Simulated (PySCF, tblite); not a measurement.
# C4H10GeO2Si: geometry, infrared bands and NMR shifts

What infrared bands and NMR shifts should C4H10GeO2Si (`C=C[C@@H]1[CH2][Ge@H]([O][SiH3])[O]1`) show?

Computed with tblite 0.8.0 and PySCF 2.14.0, with density-fitted response routines of our own, on a single molecule in the gas phase. Atoms count from 0, in the outputs and in this text.

### 1 Starting geometry

18 atoms, charge 0, multiplicity 1; geometry from: force field or distance geometry start.

Bonds of the start (Å): C0–C1 1.34, C1–C2 1.49, C2–C3 1.54, C3–Ge4 1.90, Ge4–O5 1.78, O5–Si6 1.71, Ge4–O7 1.80, O7–C2 1.41, C0–H8 1.09, C0–H9 1.08, C1–H10 1.09, C2–H11 1.11, C3–H12 1.13, C3–H13 1.10, Ge4–H14 1.56, Si6–H15 1.47, Si6–H16 1.48, Si6–H17 1.47.

### 2 Relaxing the molecule with GFN2-xTB

What the job is given:

```
{"job": {"kind": "relax", "xc": "GFN2-xTB", "basis": "xTB"}, "charge": 0, "multiplicity": 1}
C      3.066900     0.786900     0.403000
C      2.277900    -0.155900    -0.134400
C      1.183700     0.176400    -1.081900
C     -0.004200     0.890700    -0.416600
Ge    -1.096700    -0.582200    -0.913700
O     -1.544000    -1.625700     0.461400
Si    -2.910000    -0.868400     1.169500
O      0.542100    -0.994900    -1.541600
H      2.906400     1.833200     0.161800
H      3.853200     0.520200     1.091500
H      2.467400    -1.201400     0.128400
H      1.555600     0.761600    -1.948000
H      0.075000     0.970000     0.707000
H     -0.293000     1.821300    -0.925500
H     -2.159200    -0.337700    -2.025300
H     -2.565700     0.483000     1.647700
H     -3.351000    -1.662000     2.332700
H     -4.013200    -0.808700     0.199200
```

Command:

```console
$ OMP_NUM_THREADS=1 python probes_run.py task.json out
```

One launch serves the whole session: the jobs run in the order shown.

Standard output:

```text
step      E/eV     max force
  0    -692.77296    2.151
  1    -692.95732    1.492
  2    -693.05119    1.059
  3    -693.10902    0.859
  4    -693.19008    0.528
  5    -693.21659    0.452
  6    -693.25097    0.453
  7    -693.27292    0.350
  8    -693.29662    0.373
  9    -693.31855    0.397
 10    -693.34107    0.442
 11    -693.36285    0.395
 12    -693.38127    0.356
 13    -693.39190    0.327
 14    -693.39955    0.229
 15    -693.40915    0.233
 16    -693.41927    0.345
 17    -693.42941    0.329
 18    -693.43873    0.267
 19    -693.44750    0.278
 20    -693.45675    0.263
 21    -693.46641    0.337
 22    -693.47557    0.274
 23    -693.48366    0.195
 24    -693.49012    0.200
 25    -693.49525    0.210
 26    -693.50015    0.211
 27    -693.50446    0.171
 28    -693.50790    0.155
 29    -693.51107    0.138
 30    -693.51446    0.179
 31    -693.51811    0.151
 32    -693.52173    0.144
 33    -693.52494    0.131
 34    -693.52767    0.136
 35    -693.53015    0.098
 36    -693.53234    0.105
 37    -693.53407    0.159
 38    -693.53636    0.153
 39    -693.53946    0.126
 40    -693.54249    0.163
 41    -693.54640    0.161
 42    -693.55035    0.144
 43    -693.55408    0.154
 44    -693.55777    0.136
 45    -693.56100    0.113
 46    -693.56333    0.104
 47    -693.56496    0.087
 48    -693.56607    0.106
 49    -693.56687    0.073
 50    -693.56790    0.096
 51    -693.56914    0.095
 52    -693.57013    0.075
 53    -693.57132    0.069
 54    -693.57258    0.068
 55    -693.57378    0.071
 56    -693.57484    0.084
 57    -693.57579    0.089
 58    -693.57636    0.118
 59    -693.57732    0.080
 60    -693.57818    0.054
 61    -693.57926    0.064
 62    -693.58021    0.070
 63    -693.58107    0.083
 64    -693.58197    0.075
 65    -693.58314    0.100
 66    -693.58483    0.130
 67    -693.58671    0.180
 68    -693.58911    0.158
 69    -693.59128    0.102
 70    -693.59396    0.086
 71    -693.59515    0.088
 72    -693.59835    0.083
 73    -693.59963    0.070
 74    -693.60007    0.096
 75    -693.60106    0.069
 76    -693.60163    0.048
 77    -693.60284    0.075
 78    -693.60349    0.077
 79    -693.60420    0.065
 80    -693.60479    0.053
 81    -693.60535    0.065
 82    -693.60590    0.061
 83    -693.60652    0.061
 84    -693.60719    0.069
 85    -693.60785    0.077
 86    -693.60842    0.076
 87    -693.60887    0.048
 88    -693.60929    0.049
 89    -693.60982    0.074
 90    -693.61052    0.113
 91    -693.61146    0.123
 92    -693.61260    0.082
 93    -693.61395    0.101
 94    -693.61537    0.110
 95    -693.61736    0.143
 96    -693.61983    0.151
 97    -693.62265    0.116
 98    -693.62539    0.118
 99    -693.62835    0.122
100    -693.63179    0.154
101    -693.63529    0.134
102    -693.63841    0.105
103    -693.64088    0.137
104    -693.64249    0.118
105    -693.64241    0.268
106    -693.64618    0.131
107    -693.64809    0.088
108    -693.65331    0.123
109    -693.65490    0.150
110    -693.65670    0.094
111    -693.65815    0.097
112    -693.65926    0.073
113    -693.66005    0.121
114    -693.66148    0.095
115    -693.66239    0.081
116    -693.66320    0.091
117    -693.66385    0.076
118    -693.66424    0.062
119    -693.66455    0.062
120    -693.66483    0.036
121    -693.66509    0.036
122    -693.66532    0.033
123    -693.66551    0.034
124    -693.66573    0.033
125    -693.66597    0.033
126    -693.66623    0.038
127    -693.66653    0.038
128    -693.66680    0.039
129    -693.66705    0.037
130    -693.66733    0.044
131    -693.66772    0.045
132    -693.66819    0.065
133    -693.66867    0.059
134    -693.66902    0.040
135    -693.66928    0.035
136    -693.66942    0.029
137    -693.66957    0.034
138    -693.66971    0.030
139    -693.66995    0.049
140    -693.67032    0.056
141    -693.67083    0.048
142    -693.67140    0.054
143    -693.67203    0.062
144    -693.67283    0.077
145    -693.67367    0.095
146    -693.67471    0.072
147    -693.67562    0.066
148    -693.67654    0.078
149    -693.67728    0.095
150    -693.67848    0.109
151    -693.67983    0.110
152    -693.68161    0.104
153    -693.68382    0.115
154    -693.68572    0.142
155    -693.67870    0.529
156    -693.68945    0.093
157    -693.69119    0.074
158    -693.69048    0.346
159    -693.69475    0.073
160    -693.69578    0.061
161    -693.69612    0.238
162    -693.69779    0.067
163    -693.69832    0.046
164    -693.69904    0.085
165    -693.69925    0.061
166    -693.69940    0.031
167    -693.69965    0.033
168    -693.69983    0.040
169    -693.70001    0.028
170    -693.70016    0.026
171    -693.70029    0.022
172    -693.70037    0.017
173    -693.70044    0.019
174    -693.70050    0.017
175    -693.70056    0.018
176    -693.70060    0.015
177    -693.70064    0.013
178    -693.70066    0.012
179    -693.70068    0.010
```

Along the way: (not every step is listed)

```
step  energy from step 0 (eV)  largest force (eV/Å)
   0                   0.0000                2.1513
   1                  -0.1844                1.4923
   2                  -0.2782                1.0592
   3                  -0.3361                0.8595
   4                  -0.4171                0.5283
   5                  -0.4436                0.4521
   6                  -0.4780                0.4527
   7                  -0.5000                0.3499
   8                  -0.5237                0.3730
  24                  -0.7172                0.2003
  40                  -0.7695                0.1627
  56                  -0.8019                0.0836
  72                  -0.8254                0.0829
  88                  -0.8363                0.0491
 104                  -0.8695                0.1179
 120                  -0.8919                0.0359
 136                  -0.8965                0.0294
 152                  -0.9086                0.1045
 168                  -0.9269                0.0404
 174                  -0.9275                0.0166
 175                  -0.9276                0.0177
 176                  -0.9276                0.0153
 177                  -0.9277                0.0129
 178                  -0.9277                0.0118
 179                  -0.9277                0.0098
```

Close pairs (by a distance rule), those that changed most:

| bond | before (Å) | after (Å) | change (Å) |
| --- | --- | --- | --- |
| Ge4–Si6 | 2.777 | 3.168 | +0.391 |
| C3–Ge4 | 1.900 | 1.995 | +0.095 |
| O5–Si6 | 1.715 | 1.631 | -0.084 |
| Ge4–O5 | 1.783 | 1.739 | -0.044 |
| Ge4–H14 | 1.557 | 1.516 | -0.041 |
| C3–H12 | 1.129 | 1.089 | -0.040 |
| C2–O7 | 1.412 | 1.436 | +0.024 |
| C0–C1 | 1.342 | 1.319 | -0.023 |

The final coordinates are the input of the step that follows.

### 3 Infrared spectrum with GFN2-xTB

What the job is given:

```
{"job": {"kind": "ir", "xc": "GFN2-xTB", "basis": "xTB"}, "charge": 0, "multiplicity": 1}
C      2.893418     0.344389     0.710412
C      1.643236     0.056838     0.403307
C      1.050567     0.228079    -0.957131
C     -0.034122     1.326116    -0.976708
Ge    -1.280482    -0.150442    -1.473703
O     -2.387438    -0.723570    -0.260981
Si    -2.424572    -1.078750     1.330679
O      0.330695    -0.950344    -1.352079
H      3.586043     0.719063    -0.025304
H      3.277448     0.222255     1.708635
H      0.950032    -0.329549     1.139996
H      1.838447     0.414382    -1.693547
H     -0.205776     1.777452    -0.000692
H      0.145270     2.101012    -1.716265
H     -2.023152    -0.460466    -2.758385
H     -1.875925     0.044752     2.103309
H     -1.636397    -2.284678     1.580480
H     -3.856051    -1.250224     1.553009
```

Standard output:

```text
mode    cm-1     km/mol
  1      31.3      0.07
  2      54.8      0.56
  3      67.9      2.51
  4      70.0      0.61
  5      87.4      2.29
  6     164.9      9.51
  7     207.5     18.58
  8     292.4      4.90
  9     312.0      7.84
 10     338.7      2.32
 11     419.3     51.92
 12     490.0     27.45
 13     524.0     62.90
 14     535.8     91.79
 15     609.3     61.90
 16     617.3     15.23
 17     648.0    180.00
 18     665.5     51.33
 19     701.2     76.96
 20     746.7     80.18
 21     750.0    215.09
 22     791.4    237.54
 23     815.6    400.04
 24     875.2     40.94
 25     898.8     11.00
 26     908.0    291.67
 27     989.3     10.84
 28    1008.2     69.65
 29    1017.6      8.48
 30    1036.1     13.78
 31    1112.1      4.31
 32    1170.7      0.74
 33    1235.3      4.46
 34    1250.9      3.15
 35    1303.5      4.45
 36    1411.5      2.69
 37    1416.6      2.25
 38    1714.6      3.40
 39    1845.2    430.28
 40    2179.9    315.42
 41    2253.4    248.41
 42    2287.7    254.34
 43    2917.0     54.58
 44    2977.0     16.81
 45    3006.8     24.22
 46    3049.5     31.37
 47    3100.7     23.27
 48    3127.8     39.26
```

The strongest bands and the atoms that carry them (share of the mass-weighted mode):

```
cm⁻¹  km/mol                                   atoms
 750   215.1            H17 56 %, H16 25 %, H15 10 %
 791   237.5                      H15 53 %, H16 35 %
 816   400.0  H15 31 %, H17 27 %, H16 26 %, Si6 13 %
 908   291.7                       O5 69 %, Si6 17 %
1845   430.3                                H14 98 %
2180   315.4                                H15 95 %
2253   248.4                                H16 95 %
2288   254.3                                H17 96 %
```

### 4 Nuclear shieldings: PBE0/pcSseg-1

Settings changed since step 3:

```diff
@@ -1,2 +1,2 @@
-{"job": {"kind": "ir", "xc": "GFN2-xTB", "basis": "xTB"}, "charge": 0, "multiplicity": 1}
+{"job": {"kind": "nmr", "xc": "PBE0", "basis": "pcSseg-1"}, "charge": 0, "multiplicity": 1}
 C      2.893418     0.344389     0.710412
```

Level: GIAO PBE0/pcSseg-1 NMR shielding, non-relativistic, gas phase.

Standard output:

```text
coarse grid: 69632 points
cycle   1  E = -2674.1469240389  dE =  3.859e-01  |g| = 1.378e+00  |ddm| = 4.016e+00
cycle   2  E = -2673.6463704629  dE =  5.006e-01  |g| = 2.124e+00  |ddm| = 2.453e+00
cycle   3  E = -2674.3891393911  dE = -7.428e-01  |g| = 2.845e-01  |ddm| = 1.855e+00
cycle   4  E = -2674.4026470437  dE = -1.351e-02  |g| = 9.842e-02  |ddm| = 2.781e-01
cycle   5  E = -2674.4041626454  dE = -1.516e-03  |g| = 2.365e-02  |ddm| = 9.264e-02
cycle   6  E = -2674.4042644140  dE = -1.018e-04  |g| = 9.014e-03  |ddm| = 2.332e-02
cycle   7  E = -2674.4042778225  dE = -1.341e-05  |g| = 2.420e-03  |ddm| = 7.983e-03
cycle   8  E = -2674.4042790425  dE = -1.220e-06  |g| = 5.706e-04  |ddm| = 2.363e-03
final grid: 145936 points
cycle   9  E = -2674.4043638945  dE = -3.762e-08  |g| = 7.755e-04  |ddm| = 2.613e-03
cycle  10  E = -2674.4043637439  dE =  1.506e-07  |g| = 1.143e-03  |ddm| = 1.633e-03
cycle  11  E = -2674.4043640311  dE = -2.872e-07  |g| = 1.666e-04  |ddm| = 9.947e-04
cycle  12  E = -2674.4043640363  dE = -5.212e-09  |g| = 1.305e-05  |ddm| = 1.221e-04
cycle  13  E = -2674.4043640363  dE = -3.092e-11  |g| = 6.834e-06  |ddm| = 2.031e-05
converged SCF energy = -2674.4043640363

GIAO shielding tensors (ppm)
atom      isotropic    diamagn.    paramagn.     s11        s22        s33       span
  0 C       69.078     253.225    -184.147    -38.516     81.465    164.285    202.801
  1 C       32.658     256.244    -223.587    -87.350     47.658    137.665    225.016
  2 C      105.166     248.310    -143.144     82.459     93.328    139.711     57.252
  3 C      141.977     255.191    -113.213     87.866    152.169    185.897     98.030
  4 Ge    1273.757    2757.232   -1483.475   1221.296   1263.976   1335.999    114.703
  5 O      274.824     403.593    -128.769    196.567    284.481    343.422    146.855
  6 Si     388.294     879.662    -491.368    348.239    355.279    461.365    113.126
  7 O      169.011     404.300    -235.289    105.974    163.555    237.502    131.528
  8 H       26.451      30.634      -4.182     23.190     25.320     30.844      7.655
  9 H       26.507      29.811      -3.304     23.704     25.252     30.566      6.862
 10 H       25.179      34.216      -9.038     21.541     24.108     29.887      8.346
 11 H       26.844      32.874      -6.030     24.315     25.154     31.063      6.748
 12 H       29.063      32.539      -3.475     26.121     27.427     33.642      7.521
 13 H       28.473      31.341      -2.868     24.810     26.833     33.774      8.963
 14 H       25.558      27.767      -2.209     17.709     21.123     37.841     20.132
 15 H       26.293      30.942      -4.649     22.874     25.339     30.667      7.793
 16 H       26.351      30.117      -3.766     23.054     24.644     31.355      8.301
 17 H       26.447      28.243      -1.796     22.508     24.639     32.194      9.686
```

Run time: 1.9 min. Hardware: 1 thread of Intel Xeon at 2.50GHz, shared host; peak memory 0.91 GiB.

Shifts follow as δ = σ(reference) − σ, with reference shieldings (ppm) from runs at the same level and on the same kind of geometry: 1H TMS 31.72, 13C TMS 186.9, 29Si TMS 349.2, 17O H2O 336.1, 73Ge GeMe4 1331. The references are single molecules in the gas phase, so shifts against H2O, NH3, PH3, H3PO4 or CFCl3 are not on the usual liquid scales and can be off by tens of ppm. Atoms listed in one row are averaged.

```
        atoms                                                     environment  σ (ppm)  δ (ppm)
           C1                                                       alkene CH     32.7    154.3
           C0                                            terminal =CH2 carbon     69.1    117.8
           C2                                      allylic sp3 CH bonded to O    105.2     81.8
           C3                                            sp3 CH2 bonded to Ge    142.0     44.9
          H10                                        hydrogen on an alkene CH    25.18     6.54
          H14  hydrogen on a germanium bonded to C, 2 O, in a 4-membered ring    25.56     6.16
H15, H16, H17                               hydrogen on a silicon bonded to O    26.36     5.35
           H8                              hydrogen on a terminal =CH2 carbon    26.45     5.27
           H9                              hydrogen on a terminal =CH2 carbon    26.51     5.21
          H11                       hydrogen on an allylic sp3 CH bonded to O    26.84     4.87
          H13                             hydrogen on an sp3 CH2 bonded to Ge    28.47     3.24
          H12                             hydrogen on an sp3 CH2 bonded to Ge    29.06     2.65
          Ge4             germanium bonded to C, 2 O, H, in a 4-membered ring     1274       57
           O7                    oxygen bonded to C, Ge, in a 4-membered ring    169.0    167.1
           O5                                         oxygen bonded to Ge, Si    274.8     61.3
          Si6                                        silicon bonded to O, 3 H    388.3    -39.1
```

Charges from the same density, by scheme (e):

| atoms | Mulliken | IAO | Hirshfeld | ESP fit |
| --- | --- | --- | --- | --- |
| C0 | -0.13 | -0.32 | -0.10 | -0.45 |
| C1 | -0.17 | -0.13 | -0.04 | -0.15 |
| C2 | 0.07 | 0.09 | 0.03 | 0.38 |
| C3 | -0.44 | -0.53 | -0.15 | -0.72 |
| Ge4 | 1.06 | 1.14 | 0.52 | 0.82 |
| O5 | -0.83 | -0.85 | -0.32 | -0.52 |
| Si6 | 0.70 | 0.87 | 0.37 | 0.63 |
| O7 | -0.67 | -0.65 | -0.27 | -0.55 |

Mayer bond orders: C0–C1 1.97, C1–C2 0.99, C2–C3 0.96, C3–Ge4 0.93, Ge4–O5 0.81, O5–Si6 0.93, Ge4–O7 0.85, O7–C2 0.88.

Ring of atoms C2, C3, Ge4, O7: NICS(0) -2.6, NICS(1) -0.5, NICS(1)zz 2.4 ppm (means of both faces).

### 5 Summary of results

| quantity | value |
| --- | --- |
| strongest single infrared mode (GFN2-xTB) | 1845 cm⁻¹, 430 km/mol |
| zero-point energy (GFN2-xTB) | 77.2 kcal/mol |
| 13C shifts against TMS (PBE0/pcSseg-1) | 154.3, 117.8, 81.8, 44.9 ppm |
| 1H shifts against TMS (PBE0/pcSseg-1, means over atoms taken as alike) | 6.54, 6.16, 5.35, 5.27, 5.21, 4.87, 3.24, 2.65 ppm |
| 73Ge shifts against GeMe4 (PBE0/pcSseg-1) | 57 ppm |
| 17O shifts against H2O (PBE0/pcSseg-1) | 167.1, 61.3 ppm |
| 29Si shifts against TMS (PBE0/pcSseg-1) | -39.1 ppm |

**Reading.** Over 179 steps the energy fell by 0.928 eV; of the close pairs, Ge4–Si6 changed most, 2.777 to 3.168 Å. No mode is imaginary among the 48: a minimum at this level. The strongest single mode, at 1845 cm⁻¹, moves mainly H14. Unscaled tight-binding wavenumbers are off by several per cent, some by more. Its intensities can rank the bands wrongly. The most deshielded carbon is C1 (alkene CH), at 154.3 ppm: as expected for a trigonal carbon in a double bond. H10 (hydrogen on an alkene CH) lies farthest downfield among hydrogen, at 6.54 ppm; olefinic region. At PBE0/pcSseg-1: The widest tensor belongs to C1: span 225 ppm, with a paramagnetic part of -224 ppm. Spin-orbit coupling is left out, which matters for shieldings and couplings at and beside the heavy atoms.
